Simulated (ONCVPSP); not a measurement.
# An ONCV potential for Cm, from input to tests

Aim: build the potential from the settings below, then test how well it stands in for the atom: other configurations, scattering, ghost states and the plane-wave cutoff that it needs.

The numbers are computed with ONCVPSP 4.0.1.1 (patched build) (PBE, scalar-relativistic, spin-unpolarised reference atom).

## (1) Settings

The settings as typed:

- element: curium (Cm, Z = 96)
- type: optimised norm-conserving Vanderbilt (ONCV)
- frozen core: [Xe] 4f14 5d10
- valence charge: 18
- reference configuration: 5f7 6s2 6p6 6d1 7s2
- partial waves: 6s+7s: rc 2.60 bohr, ncon 5, nbas 9, qcut 4.2 1/bohr, 2 projectors; 6p: rc 2.55 bohr, ncon 5, nbas 9, qcut 4.6 1/bohr, 2 projectors, debl 2 Ha; 6d: rc 4.00 bohr, ncon 4, nbas 8, qcut 3.3 1/bohr, 3 projectors, debl 1.5 Ha; 5f: rc 0.95 bohr, ncon 4, nbas 7, qcut 11.8 1/bohr, 1 projector
- local potential: polynomial inside 0.90 bohr (lpopt 5, dvloc0 -1 Ha)
- core correction: Teter function fitted to the true core (icmod 2), fcfact 0.2

The outer shells as boxes (Hund's rule for the drawing; the calculation is spin-unpolarised):

```
[Xe] core
4f [↑↓][↑↓][↑↓][↑↓][↑↓][↑↓][↑↓]
5d [↑↓][↑↓][↑↓][↑↓][↑↓]
5f [↑ ][↑ ][↑ ][↑ ][↑ ][↑ ][↑ ]
6s [↑↓]
6p [↑↓][↑↓][↑↓]
6d [↑ ][  ][  ][  ][  ]
7s [↑↓]
```

The nodes and maxima of the atom's own shells, from an earlier all-electron run, set the scale for the radii.

All-electron outer shells of the reference configuration (PBE, scalar-relativistic, ld1.x):

| shell | level (eV) | outermost node (bohr) | outermost maximum (bohr) |
| --- | --- | --- | --- |
| 5d | -121.04 | 0.40 | 0.73 |
| 6s | -56.05 | 0.72 | 1.23 |
| 6p | -25.95 | 0.82 | 1.49 |
| 5f | -6.80 | 0.40 | 0.91 |
| 7s | -4.53 | 1.60 | 3.23 |
| 6d | -2.01 | 0.98 | 2.25 |
| 7p | -1.11 | 2.06 | 4.82 |

## (2) The generation run

Cm.dat reads:

```
# ATOM AND REFERENCE CONFIGURATION
# atsym  z   nc   nv     iexc    psfile
  Cm 96.00   13    5        4      upf
#
#   n    l    f
    1    0    2.00
    2    0    2.00
    2    1    6.00
    3    0    2.00
    3    1    6.00
    3    2   10.00
    4    0    2.00
    4    1    6.00
    4    2   10.00
    4    3   14.00
    5    0    2.00
    5    1    6.00
    5    2   10.00
    5    3    7.00
    6    0    2.00
    6    1    6.00
    6    2    1.00
    7    0    2.00
#
# PSEUDOPOTENTIAL AND OPTIMIZATION
# lmax
    3
#
#   l,   rc,      ep,       ncon, nbas, qcut
    0    2.60    0.00    5    9    4.20
    1    2.55    0.00    5    9    4.60
    2    4.00    0.00    4    8    3.30
    3    0.95    0.00    4    7   11.80
#
# LOCAL POTENTIAL
# lloc, lpopt,  rc(5),   dvloc0
    4    5    0.90   -1.00
#
# VANDERBILT-KLEINMAN-BYLANDER PROJECTORs
# l, nproj, debl
    0    2    2.80
    1    2    2.00
    2    3    1.50
    3    1    2.70
#
# MODEL CORE CHARGE
# icmod, fcfact, rcfact
    2    0.20    0.90
#
# LOG DERIVATIVE ANALYSIS
# epsh1, epsh2, depsh
   -4.00    5.00    0.02
#
# OUTPUT GRID
# rlmax, drl
    6.00    0.01
#
# TEST CONFIGURATIONS
# ncnf
    4
# nvcnf
#   n    l    f
    5
    5    3    7.00
    6    0    2.00
    6    1    6.00
    6    2    1.00
    7    0    1.00
#
    5
    5    3    7.00
    6    0    2.00
    6    1    6.00
    6    2    1.00
    7    0    0.00
#
    5
    5    3    7.00
    6    0    2.00
    6    1    6.00
    6    2    0.00
    7    0    0.00
#
    5
    5    3    7.00
    6    0    2.00
    6    1    6.00
    6    2    2.00
    7    0    0.00
#
```

The run is started by

```sh
$ oncvpsp.x < Cm.dat > Cm.out
```

What the program wrote to Cm.out (without the consistency checks and plot data):

```text
ONCVPSP  (Optimized Norm-Conservinng Vanderbilt PSeudopotential)
scalar-relativistic version 4.0.1.1, modified

#   n    l    f        energy (Ha)
    1    0    2.00    -4.7401446E+03
    2    0    2.00    -9.0109618E+02
    2    1    6.00    -7.3588666E+02
    3    0    2.00    -2.3071916E+02
    3    1    6.00    -1.8536744E+02
    3    2   10.00    -1.4883270E+02
    4    0    2.00    -6.0355105E+01
    4    1    6.00    -4.5581797E+01
    4    2   10.00    -3.1686437E+01
    4    3   14.00    -1.7283674E+01
    5    0    2.00    -1.3756149E+01
    5    1    6.00    -9.0951791E+00
    5    2   10.00    -4.4482646E+00
    5    3    7.00    -2.4988151E-01
    6    0    2.00    -2.0598901E+00
    6    1    6.00    -9.5364642E-01
    6    2    1.00    -7.3749538E-02
    7    0    2.00    -1.6635620E-01

Reference configufation results
  iterations    31
  all-electron total energy (Ha)   -3.12256561D+04

Begin loop to  construct optimized pseudo wave functions
and semi-local pseudopoentials for all angular momenta

Calculating optimized projector #   1

 for l=   0

    Fraction of norm inside rc  0.991024
    Optimizing pswf for qcut=   4.20 a_B^-1,  ecut=   8.84 Ha
    Residual kinetic energy error=  8.95D-05 Ha

    Energy error per electron        Cutoff
         Ha          eV             Ha
         0.01000     0.27211        2.79
         0.00100     0.02721        6.23
         0.00010     0.00272        9.28
         0.00001     0.00027       31.27

Calculating optimized projector #   2

 for l=   0

    Fraction of norm inside rc  0.161140
    Optimizing pswf for qcut=   4.20 a_B^-1,  ecut=   8.84 Ha
    Residual kinetic energy error=  1.68D-04 Ha

    Energy error per electron        Cutoff
         Ha          eV             Ha
         0.01000     0.27211        2.51
         0.00100     0.02721        6.61
         0.00010     0.00272        9.99
         0.00001     0.00027       36.84

   Wellstate for l =  1  n =  8
     eigenvalue =   1.0464
     asymptotic potential =   1.5464
     half-point radius =  4.9452

Calculating optimized projector #   1

 for l=   1

    Fraction of norm inside rc  0.925589
    Optimizing pswf for qcut=   4.61 a_B^-1,  ecut=  10.61 Ha
    Residual kinetic energy error=  6.87D-05 Ha

    Energy error per electron        Cutoff
         Ha          eV             Ha
         0.01000     0.27211        4.19
         0.00100     0.02721        5.55
         0.00010     0.00272        9.90
         0.00001     0.00027       36.25

Calculating optimized projector #   2

 for l=   1

    Fraction of norm inside rc  0.169567
    Optimizing pswf for qcut=   4.61 a_B^-1,  ecut=  10.61 Ha
    Residual kinetic energy error=  2.95D-04 Ha

    Energy error per electron        Cutoff
         Ha          eV             Ha
         0.01000     0.27211        4.24
         0.00100     0.02721        7.99
         0.00010     0.00272       17.04
         0.00001     0.00027       45.23

   Wellstate for l =  2  n =  9
     eigenvalue =   1.4263
     asymptotic potential =   1.9263
     half-point radius =  7.0499

   Wellstate for l =  2  n = 11
     eigenvalue =   2.9263
     asymptotic potential =   3.4263
     half-point radius =  7.2388

Calculating optimized projector #   1

 for l=   2

    Fraction of norm inside rc  0.761847
    Optimizing pswf for qcut=   3.30 a_B^-1,  ecut=   5.43 Ha
    Residual kinetic energy error=  1.71D-05 Ha

    Energy error per electron        Cutoff
         Ha          eV             Ha
         0.01000     0.27211        3.16
         0.00100     0.02721        4.07
         0.00010     0.00272        5.09
         0.00001     0.00027        6.67

Calculating optimized projector #   2

 for l=   2

    Fraction of norm inside rc  0.251923
    Optimizing pswf for qcut=   3.30 a_B^-1,  ecut=   5.43 Ha
    Residual kinetic energy error=  1.11D-03 Ha

    Energy error per electron        Cutoff
         Ha          eV             Ha
         0.01000     0.27211        4.31
         0.00100     0.02721        5.70
         0.00010     0.00272       15.18
         0.00001     0.00027       19.26

Calculating optimized projector #   3

 for l=   2

    Fraction of norm inside rc  0.193412
    Optimizing pswf for qcut=   3.30 a_B^-1,  ecut=   5.43 Ha
    Residual kinetic energy error=  7.19D-03 Ha

    Energy error per electron        Cutoff
         Ha          eV             Ha
         0.01000     0.27211        5.43
         0.00100     0.02721        8.12
         0.00010     0.00272       18.26
         0.00001     0.00027       22.79

Calculating optimized projector #   1

 for l=   3

    Fraction of norm inside rc  0.357261
    Optimizing pswf for qcut=  11.79 a_B^-1,  ecut=  69.54 Ha
    Residual kinetic energy error=  3.53D-03 Ha

    Energy error per electron        Cutoff
         Ha          eV             Ha
         0.01000     0.27211       61.75
         0.00100     0.02721      116.02
         0.00010     0.00272      212.26
         0.00001     0.00027      250.32

Construct Vanderbilt / Kleinmman-Bylander projectors

B matrix Hermiticity error, ll=   0
   1   2    2.0978E-04

  Orthonormal projector coefficients  2.2814E+01  1.4359E+00

B matrix Hermiticity error, ll=   1
   1   2   -2.1879E-04

  Orthonormal projector coefficients  1.5122E+01  1.0003E+00

B matrix Hermiticity error, ll=   2
   1   2    5.9526E-05
   1   3    1.2333E-04
   2   3   -6.9905E-05

  Orthonormal projector coefficients  5.5975E+00 -1.8479E+00 -2.9835E-01

Model core correction analysis
  based on d2Exc/dn_idn_j

d2excae - all-electron derivatives

   -1.573484D-02   -1.537837D-02   -1.148866D-02   -3.873348D-03
   -1.951590D-03
   -1.537820D-02   -2.237477D-02   -1.769482D-02   -4.355264D-03
   -1.338604D-03
   -1.148846D-02   -1.769476D-02   -1.992043D-02   -9.036160D-03
   -3.172089D-03
   -3.873200D-03   -4.355156D-03   -9.036036D-03   -1.626891D-02
   -1.696286D-02
   -1.951287D-03   -1.338397D-03   -3.171348D-03   -1.696037D-02
   -2.337618D-02

d2excps - pseudofunction derivatives with no core correction

   -2.911700D-02   -2.569216D-02   -1.667773D-02   -3.985878D-03
   -2.664516D-03
   -2.569110D-02   -3.012248D-02   -1.805637D-02   -3.927301D-03
   -2.272772D-03
   -1.667776D-02   -1.805631D-02   -2.004681D-02   -8.785668D-03
   -3.278969D-03
   -3.985703D-03   -3.927142D-03   -8.785455D-03   -1.739218D-02
   -1.750266D-02
   -2.664248D-03   -2.272282D-03   -3.278204D-03   -1.750019D-02
   -2.344442D-02

rms 2nd derivative error    4.521604E-03

amplitude prefactor, scale prefactor
    5.6645    1.2605

d2excps - pseudofunction derivatives with core correction

   -1.927544D-02   -1.798156D-02   -1.367843D-02   -3.872629D-03
   -2.057323D-03
   -1.798154D-02   -1.859333D-02   -1.536334D-02   -3.835920D-03
   -1.240756D-03
   -1.367828D-02   -1.536319D-02   -1.881966D-02   -8.754838D-03
   -3.098806D-03
   -3.872448D-03   -3.835757D-03   -8.754610D-03   -1.740150D-02
   -1.749545D-02
   -2.057014D-03   -1.240542D-03   -3.098044D-03   -1.749298D-02
   -2.334311D-02

rms 2nd derivative error    1.608284E-03

Pseudoatom total energy  -97.692928

Diagnostic tests using Vanderbilt-Kleinman-Bylander pseudopotentials
  1 or more projectors used as specified by nproj input data

   l    rcore       rmatch      e in        delta e   norm test  slope test

   0   2.6101681   2.6894184  -2.0598901   0.0000007   1.0001753   1.0001586
   0   2.6101681   2.6894184  -0.1663562   0.0000003   1.0000215   1.0000171

   1   2.5637432   2.6415840  -0.9536464   0.0000000   1.0001060   1.0001066
   1   2.5637432   2.6415840   1.0463536   0.0000146   1.0001528   1.0001528

   2   4.0153470   4.1372616  -0.0737495  -0.0000002   0.9999831   0.9999838
   2   4.0153470   4.1372616   1.4262505  -0.0000000   1.0001403   1.0001403
   2   4.0153470   4.1372616   2.9262505   0.0000226   1.0000367   1.0000367

   3   0.9554494   0.9844590  -0.2498815   0.0002424   1.0000766   0.9999109

 Testing for bound ghosts
   n   l    E NL Schr. Eq   E Basis Diag.   E Cutoff

       0                      -15.701287     51.76  WARNING - GHOST(-)
   1   0       -2.059889       -2.059871     51.76
   2   0       -0.166356       -0.160008     51.76

       1                       -8.031097     60.40  WARNING - GHOST(-)
   2   1       -0.953646       -0.953641     60.40

       2                       -5.702145     27.51  WARNING - GHOST(-)
   3   2       -0.073750       -0.073593     27.51

   4   3       -0.249639       -0.211318    235.13

 Testing for highly-localized positive-energy ghosts
       l    <radius>/rc     E Basis Diag.   E Cutoff

       0        0.741929        2.125929     51.76  WARNING - GHOST(+)

Test configuration 0

   n   l     f        eae           eps        diff
   1   0  2.0000-4740.14456048
   2   0  2.0000 -901.09617575
   2   1  6.0000 -735.88666350
   3   0  2.0000 -230.71916130
   3   1  6.0000 -185.36743884
   3   2 10.0000 -148.83270103
   4   0  2.0000  -60.35510509
   4   1  6.0000  -45.58179679
   4   2 10.0000  -31.68643659
   4   3 14.0000  -17.28367390
   5   0  2.0000  -13.75614870
   5   1  6.0000   -9.09517914
   5   2 10.0000   -4.44826456
   5   3  7.0000   -0.24988151   -0.24963908    2.42D-04
   6   0  2.0000   -2.05989006   -2.05988933    7.27D-07
   6   1  6.0000   -0.95364642   -0.95364640    2.04D-08
   6   2  1.0000   -0.07374954   -0.07374976   -2.18D-07
   7   0  2.0000   -0.16635620   -0.16635588    3.26D-07

    Total energies and differences
      AE_ref= -3.12256561D+04  AE_tst= -3.12256561D+04  dif=  0.00D+00
      PS_ref= -9.76929278D+01  PS_tst= -9.76929278D+01  dif= -3.13D-13
      PSP excitation error=  3.13D-13

Test configuration 1

   n   l     f        eae           eps        diff
   1   0  2.0000-4740.38169311
   2   0  2.0000 -901.33230017
   2   1  6.0000 -736.12279464
   3   0  2.0000 -230.95495246
   3   1  6.0000 -185.60323064
   3   2 10.0000 -149.06846491
   4   0  2.0000  -60.59098764
   4   1  6.0000  -45.81767896
   4   2 10.0000  -31.92229946
   4   3 14.0000  -17.51950372
   5   0  2.0000  -13.99198447
   5   1  6.0000   -9.33104959
   5   2 10.0000   -4.68413929
   5   3  7.0000   -0.48560175   -0.48674236   -1.14D-03
   6   0  2.0000   -2.29636862   -2.29773683   -1.37D-03
   6   1  6.0000   -1.18986085   -1.19019815   -3.37D-04
   6   2  1.0000   -0.28776700   -0.28757040    1.97D-04
   7   0  1.0000   -0.36333840   -0.36354023   -2.02D-04

    Total energies and differences
      AE_ref= -3.12256561D+04  AE_tst= -3.12253936D+04  dif=  2.62D-01
      PS_ref= -9.76929278D+01  PS_tst= -9.74302372D+01  dif=  2.63D-01
      PSP excitation error= -2.30D-04

Test configuration 2

   n   l     f        eae           eps        diff
   1   0  2.0000-4740.65808961
   2   0  2.0000 -901.60723908
   2   1  6.0000 -736.39774501
   3   0  2.0000 -231.22917734
   3   1  6.0000 -185.87745222
   3   2 10.0000 -149.34267322
   4   0  2.0000  -60.86531688
   4   1  6.0000  -46.09200579
   4   2 10.0000  -32.19659781
   4   3 14.0000  -17.79373307
   5   0  2.0000  -14.26617465
   5   1  6.0000   -9.60530148
   5   2 10.0000   -4.95844782
   5   3  7.0000   -0.75912381   -0.76216479   -3.04D-03
   6   0  2.0000   -2.57127841   -2.57444165   -3.16D-03
   6   1  6.0000   -1.46269050   -1.46350941   -8.19D-04
   6   2  1.0000   -0.53375787   -0.53287885    8.79D-04

    Total energies and differences
      AE_ref= -3.12256561D+04  AE_tst= -3.12249220D+04  dif=  7.34D-01
      PS_ref= -9.76929278D+01  PS_tst= -9.69579319D+01  dif=  7.35D-01
      PSP excitation error= -9.70D-04

Test configuration 3

psatom: WARNING lschvkbb convergence error n,l,iter=   3   2   3
ea(ii),et,emin,emax -7.374976E-02 -8.112473E-02 -8.112473E-02 -8.112473E-02
run_config: WARNING for fully non-local PS atom, stg. 1
 WARNING no output for configuration 4

Test configuration 4

   n   l     f        eae           eps        diff
   1   0  2.0000-4740.33953603
   2   0  2.0000 -901.28828756
   2   1  6.0000 -736.07876369
   3   0  2.0000 -230.91172891
   3   1  6.0000 -185.56002241
   3   2 10.0000 -149.02505764
   4   0  2.0000  -60.54786071
   4   1  6.0000  -45.77451576
   4   2 10.0000  -31.87908349
   4   3 14.0000  -17.47637652
   5   0  2.0000  -13.94859656
   5   1  6.0000   -9.28738465
   5   2 10.0000   -4.63967623
   5   3  7.0000   -0.44107210   -0.44758629   -6.51D-03
   6   0  2.0000   -2.24990710   -2.25768948   -7.78D-03
   6   1  6.0000   -1.14722214   -1.14995928   -2.74D-03
   6   2  2.0000   -0.25982150   -0.26073830   -9.17D-04

    Total energies and differences
      AE_ref= -3.12256561D+04  AE_tst= -3.12253144D+04  dif=  3.42D-01
      PS_ref= -9.76929278D+01  PS_tst= -9.73507752D+01  dif=  3.42D-01
      PSP excitation error= -5.03D-04
```

It took 9.8 s on 1 thread of Neoverse-N1, shared host.

All-electron and pseudo partial waves u(r) = r·R(r), from the program's wave files:

```csv
r (bohr),6p AE,6p PS,6s AE,6s PS
0.200,0.2192,0.0390,0.3330,0.2427
0.400,-0.1472,0.1481,-0.3641,0.4667
0.600,-0.4673,0.3065,-0.4222,0.6553
0.800,-0.0456,0.4860,0.3267,0.7944
1.000,0.4612,0.6537,0.8704,0.8718
1.200,0.7803,0.7795,1.0469,0.8829
1.400,0.9056,0.8461,0.9899,0.8346
1.600,0.8995,0.8509,0.8324,0.7409
1.800,0.8219,0.8001,0.6543,0.6177
2.000,0.7137,0.7085,0.4928,0.4839
2.200,0.5997,0.5992,0.3608,0.3598
2.400,0.4928,0.4928,0.2590,0.2589
2.600,0.3988,0.3987,0.1833,0.1833
2.800,0.3191,0.3190,0.1285,0.1285
3.000,0.2532,0.2532,0.0894,0.0893
3.200,0.1998,0.1997,0.0618,0.0618
3.400,0.1568,0.1568,0.0425,0.0425
3.600,0.1227,0.1226,0.0292,0.0292
3.800,0.0956,0.0956,0.0199,0.0199
4.000,0.0743,0.0743,0.0136,0.0136
4.200,0.0576,0.0576,0.0093,0.0093
4.400,0.0446,0.0446,0.0063,0.0063
4.600,0.0344,0.0344,0.0043,0.0043
4.800,0.0265,0.0265,0.0029,0.0029
5.000,0.0204,0.0204,0.0019,0.0019
5.200,0.0157,0.0157,0.0013,0.0013
```

Densities times 4π (e/bohr³); a dash where the program caps the true core:

```csv
r (bohr),pseudo valence,true core,model core
0.200,3.645,–,52.27
0.600,14.71,–,28.99
1.000,10.66,13.82,8.255
1.400,4.971,0.9546,0.9532
1.800,2.1,0.06219,0.01611
2.200,0.8132,0.004159,0.001188
2.600,0.3443,0.0002872,1.286e-05
3.000,0.1738,2.046e-05,4.263e-05
3.400,0.1007,1.462e-06,1.734e-06
3.800,0.06276,1e-07,1.808e-06
4.200,0.04001,0,0
4.600,0.02546,0,0
5.000,0.01607,0,0
```

## (3) The configuration tests of the same run

1 test gave no usable energy difference (5f7 6s2 6p6 6d0 7s0).

The tests as a table, with energies relative to 5f7 6s2 6p6 6d1 7s2.

```csv
valence configuration,charge,ΔE all-electron (eV),error AE − PS (meV)
5f7 6s2 6p6 6d1 7s1,+1,7.142,-6.3
5f7 6s2 6p6 6d1 7s0,+2,19.974,-26
5f7 6s2 6p6 6d2 7s0,+1,9.297,-14
```

## (4) Does it scatter like the atom?

Taken from the files of the generation run. The phase is arctan(r·R′/R) of the radial function R, unwrapped, with energies in Ha. A pole is an energy at which the radial function vanishes at the test radius. The pseudo phase is shifted by a multiple of π to meet the all-electron one at the reference energy. Levels narrower than the energy grid can be missing from the poles. The last column is the largest difference on the grid between −0.5 and +0.5 Ha.

| channel | radius (bohr) | reference (Ha) | poles AE | poles PS | window around the reference with phases within 0.05 rad (Ha) | largest difference near zero (rad) |
| --- | --- | --- | --- | --- | --- | --- |
| s | 2.64 | -0.17 | -2.01, 1.86 | -2.01, 1.64, 2.61 | below 1.8 | 0.002 |
| p | 2.59 | -0.95 | -0.72, 3.26 | -0.72, 3.20 | below 4.3 | 0.000 |
| d | 4.06 | -0.07 | 0.05, 1.39, 3.61 | 0.05, 1.39, 3.60 | below 4.4 | 0.003 |
| f | 0.97 | -0.25 | none | none | the whole range | 0.000 |

Phases (rad) along the scan:

```csv
E (Ha),d AE,d PS,s AE,s PS
-3.98,1.475,1.475,1.395,1.395
-3.50,1.468,1.468,1.376,1.376
-3.02,1.459,1.459,1.346,1.346
-2.54,1.447,1.447,1.282,1.282
-2.06,1.431,1.431,-1.395,-1.395
-1.58,1.407,1.407,-1.814,-1.815
-1.10,1.366,1.366,-1.940,-1.940
-0.62,1.266,1.265,-2.197,-2.197
-0.14,-0.461,-0.461,-3.150,-3.150
0.34,-2.051,-2.055,-4.226,-4.228
0.82,-4.451,-4.452,-4.514,-4.519
1.30,-4.688,-4.688,-4.632,-4.643
1.78,-4.818,-4.819,-4.702,-4.749
2.26,-5.626,-5.634,-4.760,-7.708
2.74,-7.686,-7.686,-4.823,-7.876
3.22,-7.807,-7.807,-4.918,-7.942
3.70,-7.864,-7.866,-5.161,-8.024
4.18,-7.925,-7.941,-6.501,-8.192
4.66,-8.105,-9.611,-7.481,-8.968
```

## (5) Convergence and ghost test

Read off the output, the cutoffs (Ha) at which the residual kinetic energy of the hardest occupied pseudo-wave falls to 1 and 0.1 mHa per electron: 116 Ha and 212 Ha.

The program's own ghost test: GHOST(-) flagged for s at -427.3 eV, p at -218.5 eV, d at -155.2 eV; GHOST(+) flagged for s at 57.8 eV.

Cutoff (Ha) at which the first wave of each channel reaches a given error (Ha per electron):

```csv
error,s,p,d,f
1.0e-02,2.8,4.2,3.2,61.7
3.2e-03,3.8,4.9,3.6,70.7
1.0e-03,6.2,5.6,4.1,116.0
3.2e-04,7.4,7.7,4.6,191.2
1.0e-04,9.3,9.9,5.1,212.3
3.2e-05,20.6,21.7,5.6,227.9
1.0e-05,31.3,36.2,6.7,250.3
```

## (6) Results

| quantity | value |
| --- | --- |
| cutoffs for 1 and 0.1 mHa per electron, occupied waves | 116 Ha and 212 Ha |
| bound ghosts | s at -427.25 eV, p at -218.54 eV, d at -155.16 eV |
| GHOST(+) flags | s at 58 eV |
| largest test error (AE − PS) | -26 meV, for 5f7 6s2 6p6 6d1 7s0 (1 test unsolved) |
| largest phase difference near zero energy, channels read | 0.003 rad |
| rms error of d²Exc/dn², without and with the model core | 4.52 and 1.61 mHa |

In words: A bound ghost (s, p, d) makes it unfit for use: electrons can fall into a state that the atom doesn't have. The worst unpolarised test, 5f7 6s2 6p6 6d1 7s0, is off by 26 meV on 20.0 eV; by total energies transferability rates as fair where solved. Of the tests 1 gave no usable energy difference, which is a warning in itself. The potential is very hard: the looser tolerance needs 116 Ha. At the looser tolerance the 5f wave is the slowest; 7s needs 7 Ha. Near zero energy the phases of the channels with partial waves agree within 0.003 rad. The program also flags highly localised states, GHOST(+) (s).
